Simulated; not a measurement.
# GaAs, 64 atoms: a single-point run on a GPU

Wanted: a converged self-consistent solution for GaAs in a cell of 64 atoms; the run's time is noted too.

All numbers below are computed with an electronic-structure code early development (run time, single point, PBE, unfrozen PAW).

## Step 1: The system as given

It holds 32 Ga, 32 As; a = 11.300 Å, b = 11.300 Å, c = 11.300 Å, α = 90.00°, β = 90.00°, γ = 90.00°; 22.55 Å³ an atom; space group P1.

The atoms stand a little off the sites of a more symmetric structure (F-43m at a tolerance of 0.3 Å), so results at this geometry aren't those of that ideal crystal.

## Step 2: The run

Contents of input.yaml:

```yaml
crystal:
  lattice:
    - [11.3, 0.0, 0.0]
    - [0.0, 11.3, 0.0]
    - [0.0, 0.0, 11.3]
  atoms:
    - { symbol: Ga, position: [-0.00067933, 0.00135778, -0.00060026] }
    - { symbol: Ga, position: [-0.00083646, -0.00246907, 0.49943371] }
    - { symbol: Ga, position: [0.00295199, 0.50112605, 0.00275278] }
    - { symbol: Ga, position: [0.0006608, 0.50104806, 0.50049202] }
    - { symbol: Ga, position: [0.49557683, 0.00227058, 0.00134438] }
    - { symbol: Ga, position: [0.5013243, -0.00449035, 0.49537021] }
    - { symbol: Ga, position: [0.49763819, 0.49875702, 0.00081092] }
    - { symbol: Ga, position: [0.49987811, 0.50138312, 0.49829495] }
    - { symbol: Ga, position: [0.00081957, 0.25104643, 0.24824477] }
    - { symbol: Ga, position: [0.00455982, 0.25147772, 0.75317789] }
    - { symbol: Ga, position: [-0.0016469, 0.74803668, 0.2490866] }
    - { symbol: Ga, position: [-0.00028253, 0.75167809, 0.75065954] }
    - { symbol: Ga, position: [0.49881233, 0.24745952, 0.2486179] }
    - { symbol: Ga, position: [0.50324138, 0.24785501, 0.7506498] }
    - { symbol: Ga, position: [0.50113235, 0.74604493, 0.25012869] }
    - { symbol: Ga, position: [0.5034679, 0.74465213, 0.74914621] }
    - { symbol: Ga, position: [0.24971821, -0.00216972, 0.2513205] }
    - { symbol: Ga, position: [0.24983466, -0.00388847, 0.75219782] }
    - { symbol: Ga, position: [0.251777, 0.50251108, 0.25382459] }
    - { symbol: Ga, position: [0.25096171, 0.50031666, 0.74655088] }
    - { symbol: Ga, position: [0.75163392, -0.00162414, 0.24879814] }
    - { symbol: Ga, position: [0.74664216, -0.00256889, 0.74858994] }
    - { symbol: Ga, position: [0.75342169, 0.49460586, 0.24612999] }
    - { symbol: Ga, position: [0.75063545, 0.5038319, 0.75153583] }
    - { symbol: Ga, position: [0.2449559, 0.24331442, 0.00094884] }
    - { symbol: Ga, position: [0.24804532, 0.24702712, 0.50259479] }
    - { symbol: Ga, position: [0.2529251, 0.75041748, 0.0006525] }
    - { symbol: Ga, position: [0.25115318, 0.75423187, 0.50164344] }
    - { symbol: Ga, position: [0.75137695, 0.25145417, -0.00416366] }
    - { symbol: Ga, position: [0.75340283, 0.25253567, 0.50140608] }
    - { symbol: Ga, position: [0.74475962, 0.74831766, 0.0022362] }
    - { symbol: Ga, position: [0.74519147, 0.74951145, 0.50270671] }
    - { symbol: As, position: [0.12151897, 0.12927462, 0.12646539] }
    - { symbol: As, position: [0.1246014, 0.12586248, 0.62672522] }
    - { symbol: As, position: [0.12531963, 0.62804158, 0.12324369] }
    - { symbol: As, position: [0.12389893, 0.62776553, 0.62507115] }
    - { symbol: As, position: [0.62266248, 0.12751271, 0.1288907] }
    - { symbol: As, position: [0.62381905, 0.1213363, 0.62464226] }
    - { symbol: As, position: [0.62460437, 0.62420885, 0.12872948] }
    - { symbol: As, position: [0.62227362, 0.62834669, 0.62163277] }
    - { symbol: As, position: [0.12291051, 0.37667661, 0.37799652] }
    - { symbol: As, position: [0.12728054, 0.37591653, 0.87537794] }
    - { symbol: As, position: [0.12540482, 0.87652729, 0.37453222] }
    - { symbol: As, position: [0.12573656, 0.87652051, 0.87500223] }
    - { symbol: As, position: [0.62702827, 0.37650233, 0.38033796] }
    - { symbol: As, position: [0.62586268, 0.3738648, 0.87401093] }
    - { symbol: As, position: [0.62496521, 0.87745253, 0.37410647] }
    - { symbol: As, position: [0.62602432, 0.87987779, 0.86819112] }
    - { symbol: As, position: [0.37201617, 0.12564751, 0.37605753] }
    - { symbol: As, position: [0.37563338, 0.12385535, 0.87673933] }
    - { symbol: As, position: [0.37574902, 0.62361402, 0.38145147] }
    - { symbol: As, position: [0.37594283, 0.6235286, 0.87473598] }
    - { symbol: As, position: [0.87440107, 0.12483343, 0.3677573] }
    - { symbol: As, position: [0.87370735, 0.12767762, 0.87189762] }
    - { symbol: As, position: [0.87482292, 0.62753143, 0.37727304] }
    - { symbol: As, position: [0.87895855, 0.62048297, 0.87406183] }
    - { symbol: As, position: [0.37409482, 0.37665475, 0.12789855] }
    - { symbol: As, position: [0.36787744, 0.3778903, 0.62115696] }
    - { symbol: As, position: [0.37681367, 0.87103857, 0.12546687] }
    - { symbol: As, position: [0.37817165, 0.87460358, 0.62550735] }
    - { symbol: As, position: [0.87711626, 0.37537534, 0.12476509] }
    - { symbol: As, position: [0.87907059, 0.37778355, 0.62421996] }
    - { symbol: As, position: [0.88228847, 0.87195529, 0.12742817] }
    - { symbol: As, position: [0.87429456, 0.87535141, 0.6268717] }

kpoints:
  mp_grid:
    grid: [1, 1, 1]
    shift: [0, 0, 0]

hamiltonian:
  xc: pbe
  pseudopotentials: {kind: all_electron, datasets: crystal}

scf:
  occupations: {method: cold, width: 0.1 eV}

output:
  forces: true
  stress: true
```

Command:

```console
dft run input --backend cuda --devices 0, --threads 12 --events-out ev
```

The run wrote its events to ev, one JSON record a line, each with the seconds since the start. This is an excerpt: events on set-up of hardware, phases and memory, routine notices, empty fields, the tables of k points, levels and occupations and some bookkeeping fields are left out, and numbers are rounded. The stream was stored slimmed: long arrays are kept only as their count, sum of squares and largest size, and of events that repeat many times not all were kept.

ev:

```text
{"event":"step_started","wall_s":0.001,"data":{"kind":"scf"}}
{"event":"scf_started","wall_s":0.269,"data":{"index":0,"role":"production"}}
{"event":"scf_iter","wall_s":2.954,"data":{"iter":1,"output_side_evaluated":false,"harris_foulkes_ev":-3661578.527828,"e_count_term_ev":-0.003203,"delta":0.03596,"dr2_ev":23.195254,"dr2_onsite_ev":23.98665,"dr2_onsite_gated":true,"dr2_pauli_tau_gated":false,"ethr_ev":0.003925,"mixer_reset":false}}
{"event":"scf_iter","wall_s":3.865,"data":{"iter":2,"output_side_evaluated":false,"harris_foulkes_ev":-3661575.618752,"e_count_term_ev":-0.07534,"abs_delta_harris_foulkes_plus_count_term_ev":2.836943,"abs_delta_electron_count_residual_priced_ev":0.07991,"delta":0.02047,"dr2_ev":6.829096,"dr2_onsite_ev":5.345528,"dr2_onsite_gated":true,"dr2_pauli_tau_gated":false,"band_drift_ev":0.422354,"ethr_ev":0.003925,"mixer_reset":false}}
{"event":"scf_iter","wall_s":5.999,"data":{"iter":3,"output_side_evaluated":false,"harris_foulkes_ev":-3661575.12269,"e_count_term_ev":-0.139077,"abs_delta_harris_foulkes_plus_count_term_ev":0.432322,"abs_delta_electron_count_residual_priced_ev":0.0685,"delta":0.004579,"dr2_ev":0.294228,"dr2_onsite_ev":0.216953,"dr2_onsite_gated":true,"dr2_pauli_tau_gated":false,"band_drift_ev":0.285125,"ethr_ev":5.269e-05,"mixer_reset":false,"period2_ratio":1.921934}}
{"event":"scf_iter","wall_s":6.972,"data":{"iter":4,"output_side_evaluated":false,"harris_foulkes_ev":-3661575.155901,"e_count_term_ev":-0.130817,"abs_delta_harris_foulkes_plus_count_term_ev":0.02495,"abs_delta_electron_count_residual_priced_ev":0.009665,"delta":0.001865,"dr2_ev":0.0713,"dr2_onsite_ev":0.05517,"dr2_onsite_gated":true,"dr2_pauli_tau_gated":false,"band_drift_ev":0.21387,"ethr_ev":5.108e-05,"mixer_reset":false,"period2_ratio":1.17935}}
{"event":"scf_iter","wall_s":8.074,"data":{"iter":5,"output_side_evaluated":false,"harris_foulkes_ev":-3661575.264314,"e_count_term_ev":-0.09776,"abs_delta_harris_foulkes_plus_count_term_ev":0.07536,"abs_delta_electron_count_residual_priced_ev":0.03737,"delta":0.000903,"dr2_ev":0.01817,"dr2_onsite_ev":0.007627,"dr2_onsite_gated":true,"dr2_pauli_tau_gated":false,"band_drift_ev":0.06405,"ethr_ev":1.238e-05,"mixer_reset":false}}
{"event":"scf_iter","wall_s":9.076,"data":{"iter":6,"output_side_evaluated":false,"harris_foulkes_ev":-3661575.288335,"e_count_term_ev":-0.0855,"abs_delta_harris_foulkes_plus_count_term_ev":0.01176,"abs_delta_electron_count_residual_priced_ev":0.01381,"delta":0.0004423,"dr2_ev":0.004201,"dr2_onsite_ev":0.001856,"dr2_onsite_gated":true,"dr2_pauli_tau_gated":false,"band_drift_ev":0.0184,"ethr_ev":3.155e-06,"mixer_reset":false}}
{"event":"scf_iter","wall_s":10.483,"data":{"iter":7,"output_side_evaluated":false,"harris_foulkes_ev":-3661575.299904,"e_count_term_ev":-0.0789,"abs_delta_harris_foulkes_plus_count_term_ev":0.004966,"abs_delta_electron_count_residual_priced_ev":0.007452,"delta":0.0001323,"dr2_ev":0.0003464,"dr2_onsite_ev":0.0004824,"dr2_onsite_gated":true,"dr2_pauli_tau_gated":false,"band_drift_ev":0.009203,"ethr_ev":7.294e-07,"mixer_reset":false,"period2_ratio":1.712231}}
{"event":"scf_iter","wall_s":11.640,"data":{"iter":8,"output_side_evaluated":false,"harris_foulkes_ev":-3661575.30228,"e_count_term_ev":-0.07722,"abs_delta_harris_foulkes_plus_count_term_ev":0.0007017,"abs_delta_electron_count_residual_priced_ev":0.001889,"delta":2.721e-05,"dr2_ev":1.598e-05,"dr2_onsite_ev":0.0001498,"dr2_onsite_gated":true,"dr2_pauli_tau_gated":false,"band_drift_ev":0.00404,"ethr_ev":6.014e-08,"mixer_reset":false}}
[... left out: 4 scf_iter ...]
{"event":"scf_iter","wall_s":17.345,"data":{"iter":13,"output_side_evaluated":false,"harris_foulkes_ev":-3661575.302678,"e_count_term_ev":-0.07686,"abs_delta_harris_foulkes_plus_count_term_ev":5.377e-06,"abs_delta_electron_count_residual_priced_ev":7.816e-07,"delta":8.062e-07,"dr2_ev":3.777e-09,"dr2_onsite_ev":9.12e-07,"dr2_onsite_gated":true,"dr2_pauli_tau_gated":false,"band_drift_ev":5e-05,"ethr_ev":1.731e-12,"mixer_reset":false}}
{"event":"scf_iter","wall_s":18.483,"data":{"iter":14,"output_side_evaluated":false,"harris_foulkes_ev":-3661575.30269,"e_count_term_ev":-0.07684,"abs_delta_harris_foulkes_plus_count_term_ev":2.007e-07,"abs_delta_electron_count_residual_priced_ev":1.319e-05,"delta":1.15e-06,"dr2_ev":3.594e-08,"dr2_onsite_ev":1.74e-07,"dr2_onsite_gated":true,"dr2_pauli_tau_gated":false,"band_drift_ev":0.000276,"ethr_ev":1e-12,"mixer_reset":false}}
{"event":"scf_iter","wall_s":19.649,"data":{"iter":15,"free_energy_ev":-3661575.302682,"output_side_evaluated":true,"harris_foulkes_ev":-3661575.302682,"e_count_term_ev":-0.07685,"abs_delta_harris_foulkes_plus_count_term_ev":1.718e-07,"abs_delta_electron_count_residual_priced_ev":8.54e-06,"delta":1.902e-07,"dr2_ev":1.163e-09,"dr2_onsite_ev":1.372e-09,"dr2_onsite_gated":true,"dr2_pauli_tau_gated":false,"band_drift_ev":0.0002075,"ethr_ev":1e-12,"mixer_reset":true,"period2_ratio":0.187568}}
{"event":"scf_iter","wall_s":20.691,"data":{"iter":16,"output_side_evaluated":false,"harris_foulkes_ev":-3661575.379546,"e_count_term_ev":-3.466e-07,"delta":9.071e-06,"dr2_ev":1.108e-06,"dr2_onsite_ev":5.564e-07,"dr2_onsite_gated":true,"dr2_pauli_tau_gated":false,"band_drift_ev":2.516e-05,"ethr_ev":1e-12,"mixer_reset":false}}
{"event":"scf_iter","wall_s":21.865,"data":{"iter":17,"output_side_evaluated":false,"harris_foulkes_ev":-3661575.379548,"e_count_term_ev":-3.497e-07,"abs_delta_harris_foulkes_plus_count_term_ev":2.447e-06,"abs_delta_electron_count_residual_priced_ev":3.456e-09,"delta":1.883e-06,"dr2_ev":5.258e-08,"dr2_onsite_ev":1.771e-07,"dr2_onsite_gated":true,"dr2_pauli_tau_gated":false,"band_drift_ev":0.0001481,"ethr_ev":1e-12,"mixer_reset":false}}
{"event":"scf_iter","wall_s":24.098,"data":{"iter":18,"free_energy_ev":-3661575.379548,"output_side_evaluated":true,"harris_foulkes_ev":-3661575.379548,"e_count_term_ev":-3.496e-07,"abs_delta_harris_foulkes_plus_count_term_ev":4.517e-08,"abs_delta_electron_count_residual_priced_ev":1.178e-10,"delta":6.696e-07,"dr2_ev":1.033e-08,"dr2_onsite_ev":4.128e-08,"dr2_onsite_gated":true,"dr2_pauli_tau_gated":false,"band_drift_ev":0.0001006,"ethr_ev":1e-12,"mixer_reset":false}}
{"event":"scf_done","wall_s":24.098,"data":{"n_iterations":18,"n_hpsi":17726,"n_hpsi_bands":0,"free_energy_ev":-3661575.379316,"lagrangian_ev":-3661575.379316,"components":{"e_band":-660.927294,"e_kinetic":3763.531731,"e_local":-266320.544001,"e_nonlocal":-13422.514807,"e_hartree":124422.808857,"e_xc":-3998.342611,"e_vxc":-4555.144709,"e_exx":0.0,"e_hubbard":0.0,"e_vhub":0.0,"e_paw":-3843599.379823,"e_vpaw":-456529.418566,"e_vtau":0.0,"e_constraint_dc":0.0,"e_ewald":-149978.451169,"e_disp":0.0,"e_smearing":1.432e-09,"e_veff_alias":487557.512507,"e_penalty":0.0,"e_count_term":-3.496e-07},"n_electrons":576.0,"fermi_energy_ev":9.759816,"magnetization_mub":0.0,"absolute_magnetization_mub":0.0,"missing_band_search":"not_applicable","greatest_one_centre_occupation":{"electrons":0.994454,"limit":2.0,"site":30,"element":"Ga","l":2},"post_processed":false,"stopped_at_budget":false,"ns_held":false,"mixing_algorithm":"MSR1","smeared_filling":{"scheme":"cold","width_ev":0.0549,"width_narrowed":{"input_width_ev":0.1,"after_iteration":15,"reason":"missed_electron_count"},"n_electrons":576.0,"closing_solve_kept_this_fill":false,"levels":[{"level_ev":9.759718,"level_is":"stationary_minimum","electrons_over_target":3.582e-08,"electrons_over_target_per_electron":6.218e-11,"step_filling":{"highest_filled_ev":9.491742,"lowest_empty_ev":9.952346,"lagrangian_above_ev":4.194e-12,"lagrangian_sigma0_above_ev":-4.733e-10,"electrons_off_step_filling":3.582e-08},"width_that_holds_the_count":"at_and_under","width_that_holds_ev":0.0549}]},"scf_correction_max_component_ev_ang":9.297e-05,"stress_scf_correction":{"withheld":"solved_sites"},"stress_pulay_correction":{"not_covered":{"density":false,"exchange":false}},"dielectric_reading":{"why":"fill_not_monotonic"}}}
{"event":"finished","wall_s":24.105,"data":{"n_iterations":18,"converged":true,"free_energy_ev":-3661575.379316,"stress_gpa":[[3.81193,-0.05652,-0.473286],[-0.05652,3.804443,-0.0009589],[-0.473286,-0.0009589,3.802895]],"memory":{"peak_rss_gib":6.10907},"forces_ev_ang":[[-0.05145,0.157513,-0.03874],[-0.09796,0.467266,-0.04472],[0.01515,-0.221279,-0.227451],[-0.0484,0.304012,-0.04225],[0.605536,-0.250205,0.0502],[-0.40033,0.582255,0.356856],[0.246708,-0.04586,0.04881],[0.02089,-0.39459,0.384499],[-0.110264,0.334444,0.453099],[-0.329232,0.147461,-0.292046],[0.469283,-0.07868,0.526938],[0.02339,-0.110806,0.04819],[-0.07985,0.622438,0.672794],[-0.562345,0.260636,-0.352425],[-0.185498,0.199294,0.482686],[-0.383965,0.606265,0.238493],[0.02552,0.303089,-0.295629],[0.241528,0.416728,-0.367235],[-0.301187,-0.07651,-0.09718],[-0.319292,0.252208,0.295626],[-0.05839,-0.02598,-0.28342],[0.653912,0.641508,-0.230713],[-0.205344,0.517446,0.760948],[-0.09432,-0.324898,-0.487073],[0.598233,0.768084,-0.09995],[-0.176439,0.250396,-0.296583],[-0.196868,-0.003736,-0.295324],[-0.129146,-0.148676,0.03139],[-0.131912,-0.153766,0.523764],[-0.0004759,-0.411523,0.03755],[0.605054,0.287712,-0.428116],[0.529998,0.446301,-0.387058],[0.248709,-0.940643,0.03182],[-0.08013,-0.507938,0.06605],[0.285169,-0.208052,0.383623],[0.153615,0.04217,0.001991],[0.52552,-0.393164,-0.728237],[0.136447,0.323238,-0.392733],[0.01655,-0.430361,-0.371343],[0.270078,-0.811537,0.397706],[0.272136,-0.244137,-0.322364],[0.142663,0.09779,0.206251],[-0.131104,-0.410083,-0.01251],[-0.107287,-0.277439,0.310503],[-0.16819,-0.268623,-0.689786],[-0.145327,0.431209,0.00507],[0.23167,-0.577573,-0.311009],[-0.565049,-0.757249,1.192857],[0.259878,-0.212034,-0.08717],[-0.314846,0.161079,-0.266174],[-0.182796,0.556417,-0.601898],[-0.04377,0.05131,-0.06495],[0.146268,0.07313,0.79805],[0.04952,-0.45846,0.05813],[-0.263708,-0.321908,-0.225249],[-0.373827,0.677864,0.441329],[-0.227506,-0.39961,-0.262225],[1.08358,-0.507476,0.275991],[-0.06485,0.302386,0.158937],[-0.02276,-0.04055,0.175426],[0.02954,-0.240296,-0.426468],[-0.246339,-0.206018,0.469101],[-0.989227,0.31985,-0.621152],[-0.0972,-0.14198,-0.23551]]}}
{"event":"device_alloc_peak","wall_s":24.137,"data":{"alloc_peak_gib":[3.537665]}}
{"event":"step_finished","wall_s":24.137,"data":{"kind":"scf"}}
```

It took 25 s on 1 × NVIDIA GB300 with 12 threads of Arm Neoverse V2 (Grace), host not shared; peak host memory 6.1 GiB. GPU memory at its peak: 3.5 GiB.

## Step 3: Derived from the events

Residual in the first SCF:

pass, log10 dr2 and a bar:
```
        1        1.4 ##############################
        2        0.8 ############################
        4       -1.1 #######################
        5       -1.7 #####################
        6       -2.4 ###################
        8       -4.8 ############
        9       -5.4 ##########
       10       -5.4 ##########
       11       -6.8 ######
       13       -8.4 #
       14       -7.4 ####
       15       -8.9 
       17       -7.3 #####
       18       -8.0 ###
```

Time by stage:

```tsv
stage	seconds	share (%)
start-up	0.27	1
first SCF	24	99
all after it	0.039	0
```

## Step 4: Results

| quantity | value |
| --- | --- |
| time per pass of the first SCF | 1.3 s |
| free energy | -3661575.3793 eV (-57212.1153 eV/atom) |
| electrons solved for | 576 |
| SCF passes in all | 18 |
| largest force | 1.522 eV/Å |
| pressure | 3.81 GPa |
| wall time | 25 s (1 × NVIDIA GB300 with 12 threads of Arm Neoverse V2 (Grace), host not shared) |

**Reading.** The largest share of the engine's clock (99 %) was the first SCF. The geometry is not relaxed: force components reach 1.19 eV/Å. The k sampling stands for a supercell only 11 Å thick at its thinnest, so the values belong to these settings.
